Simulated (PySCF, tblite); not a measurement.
**C₃H₇AlO₃Si: geometry, infrared bands and NMR shifts**

Aim: predict the infrared bands and NMR shifts of C₃H₇AlO₃Si (`[SiH3]OC1=C[O][AlH2-][O+]=C1`).

Programs: tblite 0.8.0 and PySCF 2.14.0, with density-fitted response routines of our own. Each step states its level of theory. These are calculated values for one molecule in the gas phase, unless marked as measured. Atoms count from 0, in the outputs and in this text.

### 1 Starting geometry

15 atoms, charge 0, multiplicity 1; geometry from: force field or distance geometry start.

Bonds of the start (Å): Si0–O1 1.70, O1–C2 1.42, C2–C3 1.32, C3–O4 1.38, O4–Al5 1.85, Al5–O6 1.84, O6–C7 1.24, C7–C2 1.42, Si0–H8 1.49, Si0–H9 1.46, Si0–H10 1.48, C3–H11 1.09, Al5–H12 1.59, Al5–H13 1.60, C7–H14 1.11.

### 2 Geometry optimisation with GFN2-xTB

What the job is given:

```
{"job": {"kind": "relax", "xc": "GFN2-xTB", "basis": "xTB"}, "charge": 0, "multiplicity": 1}
Si    -2.754900     0.460700    -0.558200
O     -1.547200     0.053400     0.567700
C     -0.162400    -0.062500     0.261300
C      0.394300     1.058200    -0.173800
O      1.726900     1.159300    -0.522700
Al     2.785600    -0.358900    -0.418400
O      1.630600    -1.655600     0.202100
C      0.452800    -1.334400     0.428800
H     -4.020100    -0.251800    -0.246600
H     -2.325400     0.218700    -1.928800
H     -3.083700     1.891500    -0.340800
H     -0.197600     1.973500    -0.248100
H      3.237300    -0.823200    -1.869500
H      4.062100    -0.171200     0.522900
H     -0.202800    -2.149600     0.796600
```

Command:

```bash
$ OMP_NUM_THREADS=1 python probes_run.py task.json out
```

The driver reads the jobs from task.json and runs them one after another.

The log of the run:

```text
step      E/eV     max force
  0    -682.78570    5.252
  1    -683.23109    1.830
  2    -683.35008    1.441
  3    -683.52410    1.012
  4    -683.57766    0.584
  5    -683.64368    0.491
  6    -683.66460    0.354
  7    -683.68067    0.341
  8    -683.68800    0.251
  9    -683.69384    0.172
 10    -683.69725    0.150
 11    -683.69999    0.142
 12    -683.70235    0.188
 13    -683.70448    0.152
 14    -683.70627    0.119
 15    -683.70789    0.140
 16    -683.70961    0.148
 17    -683.71142    0.174
 18    -683.71290    0.128
 19    -683.71397    0.069
 20    -683.71479    0.075
 21    -683.71557    0.067
 22    -683.71642    0.069
 23    -683.71734    0.094
 24    -683.71829    0.100
 25    -683.71927    0.094
 26    -683.72049    0.111
 27    -683.72236    0.146
 28    -683.72522    0.167
 29    -683.72866    0.167
 30    -683.73143    0.123
 31    -683.73333    0.116
 32    -683.73473    0.102
 33    -683.73614    0.100
 34    -683.73775    0.118
 35    -683.73938    0.095
 36    -683.74081    0.096
 37    -683.74191    0.074
 38    -683.74259    0.060
 39    -683.74301    0.064
 40    -683.74342    0.068
 41    -683.74409    0.080
 42    -683.74507    0.104
 43    -683.74609    0.105
 44    -683.74711    0.086
 45    -683.74797    0.090
 46    -683.74888    0.074
 47    -683.74986    0.082
 48    -683.75075    0.072
 49    -683.75148    0.061
 50    -683.75224    0.069
 51    -683.75337    0.096
 52    -683.75504    0.117
 53    -683.75700    0.106
 54    -683.75861    0.079
 55    -683.75946    0.058
 56    -683.75968    0.074
 57    -683.76040    0.082
 58    -683.76108    0.071
 59    -683.76233    0.069
 60    -683.76296    0.071
 61    -683.76372    0.059
 62    -683.76434    0.062
 63    -683.76497    0.075
 64    -683.76557    0.070
 65    -683.76613    0.088
 66    -683.76663    0.072
 67    -683.76705    0.037
 68    -683.76733    0.043
 69    -683.76753    0.043
 70    -683.76780    0.051
 71    -683.76822    0.061
 72    -683.76882    0.060
 73    -683.76944    0.065
 74    -683.76995    0.058
 75    -683.77031    0.038
 76    -683.77062    0.040
 77    -683.77095    0.055
 78    -683.77138    0.068
 79    -683.77200    0.080
 80    -683.77260    0.060
 81    -683.77302    0.049
 82    -683.77337    0.048
 83    -683.77365    0.037
 84    -683.77390    0.035
 85    -683.77410    0.031
 86    -683.77426    0.025
 87    -683.77440    0.028
 88    -683.77454    0.029
 89    -683.77463    0.025
 90    -683.77471    0.021
 91    -683.77479    0.019
 92    -683.77491    0.022
 93    -683.77504    0.028
 94    -683.77517    0.034
 95    -683.77527    0.029
 96    -683.77539    0.026
 97    -683.77555    0.034
 98    -683.77576    0.041
 99    -683.77600    0.055
100    -683.77625    0.052
101    -683.77647    0.031
102    -683.77662    0.028
103    -683.77670    0.022
104    -683.77678    0.022
105    -683.77689    0.025
106    -683.77710    0.035
107    -683.77735    0.040
108    -683.77754    0.027
109    -683.77762    0.020
110    -683.77767    0.020
111    -683.77774    0.022
112    -683.77786    0.026
113    -683.77800    0.029
114    -683.77815    0.026
115    -683.77825    0.018
116    -683.77832    0.020
117    -683.77839    0.022
118    -683.77847    0.026
119    -683.77855    0.023
120    -683.77864    0.025
121    -683.77872    0.019
122    -683.77877    0.021
123    -683.77881    0.016
124    -683.77884    0.013
125    -683.77887    0.011
126    -683.77889    0.009
```

Step by step: (not every step is listed)

| step | energy from step 0 (eV) | largest force (eV/Å) |
| --- | --- | --- |
| 0 | 0.0000 | 5.2521 |
| 1 | -0.4454 | 1.8304 |
| 2 | -0.5644 | 1.4410 |
| 3 | -0.7384 | 1.0117 |
| 4 | -0.7920 | 0.5840 |
| 5 | -0.8580 | 0.4912 |
| 6 | -0.8789 | 0.3537 |
| 7 | -0.8950 | 0.3413 |
| 8 | -0.9023 | 0.2510 |
| 19 | -0.9283 | 0.0695 |
| 30 | -0.9457 | 0.1226 |
| 41 | -0.9584 | 0.0798 |
| 52 | -0.9693 | 0.1168 |
| 63 | -0.9793 | 0.0747 |
| 74 | -0.9842 | 0.0579 |
| 85 | -0.9884 | 0.0311 |
| 96 | -0.9897 | 0.0264 |
| 107 | -0.9916 | 0.0398 |
| 118 | -0.9928 | 0.0256 |
| 121 | -0.9930 | 0.0192 |
| 122 | -0.9931 | 0.0212 |
| 123 | -0.9931 | 0.0164 |
| 124 | -0.9931 | 0.0133 |
| 125 | -0.9932 | 0.0110 |
| 126 | -0.9932 | 0.0091 |

Distances of close pairs at the start and the end, largest changes first:

| bond | before (Å) | after (Å) | change (Å) |
| --- | --- | --- | --- |
| C3–O4 | 1.381 | 1.268 | -0.113 |
| O1–C2 | 1.423 | 1.348 | -0.075 |
| C2–C3 | 1.325 | 1.392 | +0.067 |
| Si0–O1 | 1.701 | 1.635 | -0.066 |
| Al5–H13 | 1.597 | 1.540 | -0.057 |
| Al5–H12 | 1.589 | 1.540 | -0.049 |
| Si0–H8 | 1.485 | 1.451 | -0.034 |
| O4–Al5 | 1.854 | 1.823 | -0.031 |

The final coordinates are the input of the step that follows.

### 3 Harmonic vibrations with GFN2-xTB

What the job is given:

```
{"job": {"kind": "ir", "xc": "GFN2-xTB", "basis": "xTB"}, "charge": 0, "multiplicity": 1}
Si    -2.837268     0.649817    -0.387106
O     -1.629730    -0.367737     0.035651
C     -0.287026    -0.305216    -0.069611
C      0.376613     0.789406    -0.615509
O      1.637315     0.871021    -0.725909
Al     2.977574    -0.277788    -0.271540
O      1.723994    -1.453390     0.344467
C      0.460940    -1.392441     0.391405
H     -3.949084    -0.172035     0.054006
H     -2.818084     0.904258    -1.828205
H     -2.718165     1.923459     0.324424
H     -0.225494     1.634546    -0.972655
H      3.612116    -0.847598    -1.553852
H      3.754762     0.294992     0.927766
H     -0.082876    -2.243304     0.819102
```

The log of the run:

```text
mode    cm-1     km/mol
  1      47.2      0.04
  2      88.9      1.57
  3     125.5      0.75
  4     145.1      0.38
  5     218.5      0.39
  6     274.3      1.43
  7     284.8     14.16
  8     332.8      1.98
  9     353.1      0.67
 10     374.7      0.04
 11     376.8     21.47
 12     469.9    102.00
 13     475.8      7.06
 14     485.1    167.41
 15     494.4     25.26
 16     557.9     58.44
 17     595.4     83.96
 18     666.2     58.93
 19     747.7    202.92
 20     793.4    846.40
 21     802.4     30.28
 22     821.7    209.95
 23     822.3      2.59
 24     869.3     72.11
 25     925.7      0.07
 26     985.1     43.71
 27    1254.4     95.75
 28    1270.6    110.17
 29    1348.8    615.79
 30    1359.3    207.21
 31    1423.8    468.34
 32    1638.8    190.22
 33    1808.1    450.78
 34    1811.8    120.25
 35    2242.4    376.58
 36    2268.8    148.31
 37    2372.4    211.31
 38    2881.9     44.41
 39    2899.1     22.65
```

Which atoms move in the most intense modes:

| cm⁻¹ | km/mol | atoms |
| --- | --- | --- |
| 793 | 846.4 | H12 35 %, H13 34 % |
| 822 | 209.9 | H9 38 %, H10 38 %, H8 14 % |
| 1349 | 615.8 | C2 30 %, O4 17 %, H14 15 %, C3 11 % |
| 1359 | 207.2 | C7 26 %, C3 21 %, O6 19 %, C2 12 % |
| 1424 | 468.3 | C2 54 %, C7 21 %, C3 19 % |
| 1808 | 450.8 | H12 75 %, H13 20 % |
| 2242 | 376.6 | H10 52 %, H9 43 % |
| 2372 | 211.3 | H8 97 % |

### 4 Nuclear shieldings: PBE0/pcSseg-1

The job, as its differences from that of step 3:

```diff
@@ -1,2 +1,2 @@
-{"job": {"kind": "ir", "xc": "GFN2-xTB", "basis": "xTB"}, "charge": 0, "multiplicity": 1}
+{"job": {"kind": "nmr", "xc": "PBE0", "basis": "pcSseg-1"}, "charge": 0, "multiplicity": 1}
 Si    -2.837268     0.649817    -0.387106
```

Method: GIAO PBE0/pcSseg-1 NMR shielding, non-relativistic, gas phase.

The log of the run:

```text
coarse grid: 14104 points
cycle   1  E = -875.2426685873  dE =  1.370e+00  |g| = 1.056e+00  |ddm| = 3.659e+00
cycle   2  E = -874.7410175043  dE =  5.017e-01  |g| = 1.942e+00  |ddm| = 2.345e+00
cycle   3  E = -875.4344445102  dE = -6.934e-01  |g| = 1.929e-01  |ddm| = 1.746e+00
cycle   4  E = -875.4402009854  dE = -5.756e-03  |g| = 1.134e-01  |ddm| = 2.695e-01
cycle   5  E = -875.4425912448  dE = -2.390e-03  |g| = 1.711e-02  |ddm| = 9.799e-02
cycle   6  E = -875.4426440177  dE = -5.277e-05  |g| = 5.937e-03  |ddm| = 1.795e-02
cycle   7  E = -875.4426506308  dE = -6.613e-06  |g| = 2.737e-03  |ddm| = 7.434e-03
final grid: 128672 points
cycle   8  E = -875.5170907781  dE =  5.067e-07  |g| = 1.413e-02  |ddm| = 2.292e-02
cycle   9  E = -875.5169959149  dE =  9.486e-05  |g| = 2.597e-02  |ddm| = 2.946e-02
cycle  10  E = -875.5171264726  dE = -1.306e-04  |g| = 2.147e-03  |ddm| = 2.092e-02
cycle  11  E = -875.5171273933  dE = -9.206e-07  |g| = 4.180e-04  |ddm| = 2.047e-03
cycle  12  E = -875.5171274230  dE = -2.973e-08  |g| = 1.503e-04  |ddm| = 4.667e-04
cycle  13  E = -875.5171274269  dE = -3.856e-09  |g| = 6.101e-05  |ddm| = 1.759e-04
cycle  14  E = -875.5171274276  dE = -6.958e-10  |g| = 6.784e-06  |ddm| = 5.198e-05
converged SCF energy = -875.5171274276

GIAO shielding tensors (ppm)
atom      isotropic    diamagn.    paramagn.     s11        s22        s33       span
  0 Si     389.305     879.897    -490.593    350.971    353.294    463.649    112.678
  1 O      301.267     398.051     -96.783    248.512    313.641    341.649     93.137
  2 C       42.613     258.284    -215.671    -51.535     62.651    116.722    168.258
  3 C        9.128     251.625    -242.497    -77.124      0.367    104.140    181.264
  4 O       58.623     397.907    -339.285   -154.563    -33.372    363.804    518.366
  5 Al     436.750     794.901    -358.150    366.026    396.879    547.346    181.321
  6 O       35.100     397.077    -361.977   -195.848    -60.746    361.896    557.744
  7 C       -0.326     247.721    -248.047    -88.641    -11.623     99.286    187.926
  8 H       26.712      28.858      -2.146     22.973     25.363     31.801      8.828
  9 H       26.618      29.233      -2.615     23.718     24.908     31.229      7.511
 10 H       26.609      29.525      -2.916     23.701     24.891     31.236      7.535
 11 H       23.313      31.169      -7.856     20.461     22.562     26.916      6.455
 12 H       27.359      29.356      -1.997     24.858     24.991     32.228      7.369
 13 H       27.363      29.570      -2.207     24.866     24.985     32.239      7.372
 14 H       22.944      28.826      -5.882     20.408     22.188     26.238      5.830
```

Wall time 64 s (1 thread of Arm Neoverse N1, shared host); peak memory 0.86 GiB.

The references, computed at this level on geometries of the same kind, shield at (ppm): ¹H TMS 31.72, ¹³C TMS 186.9, ²⁹Si TMS 349.2, ¹⁷O H2O 336.1, ²⁷Al AlH4- 490.0. Their shielding less the atom's gives the shift. The references are single molecules in the gas phase, so shifts against H2O, NH3, PH3, H3PO4 or CFCl3 are not on the usual liquid scales and can be off by tens of ppm. Shifts against hydride references such as AlH4− lie on their own scale. Atoms listed in one row are averaged.

| atoms | environment | σ (ppm) | δ (ppm) |
| --- | --- | --- | --- |
| C3, C7 | alkene carbon bearing oxygen | 4.4 | 182.5 |
| C2 | alkene carbon bearing oxygen | 42.6 | 144.3 |
| H11, H14 | hydrogen on an alkene carbon bearing oxygen | 23.13 | 8.59 |
| H8, H9, H10 | hydrogen on a silicon bonded to O | 26.65 | 5.07 |
| H12, H13 | hydrogen on an aluminium bonded to 2 O, in a 6-membered ring | 27.36 | 4.36 |
| Si0 | silicon bonded to O, 3 H | 389.3 | -40.1 |
| O4, O6 | oxygen bonded to C, Al, in a 6-membered ring | 46.9 | 289.2 |
| O1 | oxygen bonded to C, Si | 301.3 | 34.8 |
| Al5 | aluminium bonded to 2 O, 2 H, in a 6-membered ring | 436.8 | 53.2 |

The run also stored atomic charges by several schemes (e):

| atoms | Mulliken | IAO | Hirshfeld | ESP fit |
| --- | --- | --- | --- | --- |
| Si0 | 0.66 | 0.86 | 0.39 | 0.60 |
| O1 | -0.63 | -0.60 | -0.20 | -0.44 |
| C2 | 0.01 | 0.04 | 0.02 | 0.03 |
| C3, C7 | 0.36 | 0.19 | 0.11 | 0.27 |
| O4, O6 | -0.57 | -0.47 | -0.19 | -0.44 |
| Al5 | 0.95 | 0.86 | 0.42 | 0.88 |

Mayer bond orders: Si0–O1 0.91, O1–C2 0.91, C2–C3 1.35, C3–O4 1.33, O4–Al5 0.50, Al5–O6 0.49, O6–C7 1.36, C7–C2 1.33.

Ring of atoms C2, C3, O4, Al5, O6, C7: NICS(0) 2.3, NICS(1) -0.2, NICS(1)zz 3.2 ppm (means of both faces).

The fields below are evaluated on a grid from the run's orbitals.

Frontier orbitals at PBE0/pcSseg-1, with the share of their density that lies nearest to each atom:

| orbital | energy (eV) | lies on |
| --- | --- | --- |
| HOMO | -6.81 | C2 22 %; O1, O4 about 14 % each; O6 11 % |
| LUMO | -2.53 | C3, C7 about 28 % each; O4, O6 about 14 % each |

ELF in a plane through or near 11 of the atoms.

Values, 10 rows by 14 columns:
```
0.00 0.00 0.00 0.00 0.00 0.00 0.00 0.00 0.00 0.00 0.00 0.00 0.00 0.00
0.00 0.00 0.00 0.00 0.00 0.00 0.00 0.00 0.00 0.00 0.00 0.00 0.00 0.00
0.00 0.00 0.00 0.00 0.01 0.35 0.01 0.42 0.21 0.00 0.00 0.00 0.00 0.00
0.00 0.00 0.03 0.08 0.13 0.89 0.34 0.99 0.93 0.03 0.15 0.03 0.00 0.00
0.00 0.01 0.20 0.07 0.33 0.86 0.48 0.34 0.03 0.17 0.14 0.12 0.01 0.00
0.00 0.01 0.17 0.04 0.21 0.29 0.27 0.46 0.73 0.73 0.56 0.96 0.49 0.00
0.00 0.00 0.01 0.05 0.82 0.54 0.74 0.40 0.82 0.70 0.76 1.00 0.96 0.00
0.00 0.00 0.00 0.02 0.56 0.10 1.00 0.97 0.04 0.06 0.05 0.61 0.03 0.00
0.00 0.00 0.00 0.00 0.00 0.00 0.92 0.76 0.00 0.00 0.00 0.00 0.00 0.00
0.00 0.00 0.00 0.00 0.00 0.00 0.00 0.00 0.00 0.00 0.00 0.00 0.00 0.00
```
The map spans 12.9 Å across and 10.1 Å up, centred on the molecule. Atoms in the plane (x, y in Å): Si0 (2.9, 0.1), O1 (1.5, -0.7), C2 (0.2, -0.4), C3 (-0.2, 0.9), O4 (-1.4, 1.3), Al5 (-3.0, 0.3), O6 (-2.0, -1.2), C7 (-0.7, -1.4), H8 (3.8, -1.0), H11 (0.6, 1.7), H14 (-0.4, -2.5).

log10 of the density (e/Å³) in the same plane.

Ten even steps from '0' (-4.0) to '9' (2.0):
```
0000000000000000000000000000
0000000000000000000000000000
0000000000000000000000000000
0000000001111111100000000000
0000011123333333321111100000
0001122234554455432222210000
0012233446776666543444321000
0012344456887776544554321000
0023445766777976445665432100
0023456985556776566996543200
0023445766556787776886543210
0012334567766776787566654210
0001224568779665666556543210
0000123467667654554444443200
0000002345556654333223322100
0000001233345553221112211000
0000000001234432100000000000
0000000000012211000000000000
0000000000000000000000000000
0000000000000000000000000000
```
The map spans 12.9 Å across and 10.1 Å up, centred on the molecule. Atoms in the plane (x, y in Å): Si0 (2.9, 0.1), O1 (1.5, -0.7), C2 (0.2, -0.4), C3 (-0.2, 0.9), O4 (-1.4, 1.3), Al5 (-3.0, 0.3), O6 (-2.0, -1.2), C7 (-0.7, -1.4), H8 (3.8, -1.0), H11 (0.6, 1.7), H14 (-0.4, -2.5).

On the surface of density 0.002 e/bohr³ the electrostatic potential runs from -0.98 to 1.69 V.

### 5 What came out

```
                                                               quantity                 value
                              strongest single infrared mode (GFN2-xTB)  793 cm⁻¹, 846 km/mol
                                           zero-point energy (GFN2-xTB)         53.9 kcal/mol
¹³C shifts against TMS (PBE0/pcSseg-1, means over atoms taken as alike)      182.5, 144.3 ppm
 ¹H shifts against TMS (PBE0/pcSseg-1, means over atoms taken as alike)  8.59, 5.07, 4.36 ppm
                                ²⁹Si shifts against TMS (PBE0/pcSseg-1)             -40.1 ppm
¹⁷O shifts against H2O (PBE0/pcSseg-1, means over atoms taken as alike)       289.2, 34.8 ppm
                              ²⁷Al shifts against AlH4- (PBE0/pcSseg-1)              53.2 ppm
                                  surface potential, least and greatest    -0.98 V and 1.69 V
```

In words: Relaxing lowered the energy by 0.993 eV in 126 steps; the close pair that moved most is C3–O4, from 1.381 to 1.268 Å. All 39 modes are real, so the xTB geometry is a minimum. GFN2-xTB is a fitted tight-binding method: band positions and strengths are rough. Its intensities can rank the bands wrongly. At PBE0/pcSseg-1: The largest span, 538 ppm, is at O4, O6, where the paramagnetic term is -351 ppm. By nearest atom (PBE0/pcSseg-1), the HOMO sits on C2 22 %; O1, O4 about 14 % each and the LUMO on C3, C7 about 28 % each; O4, O6 about 14 % each.
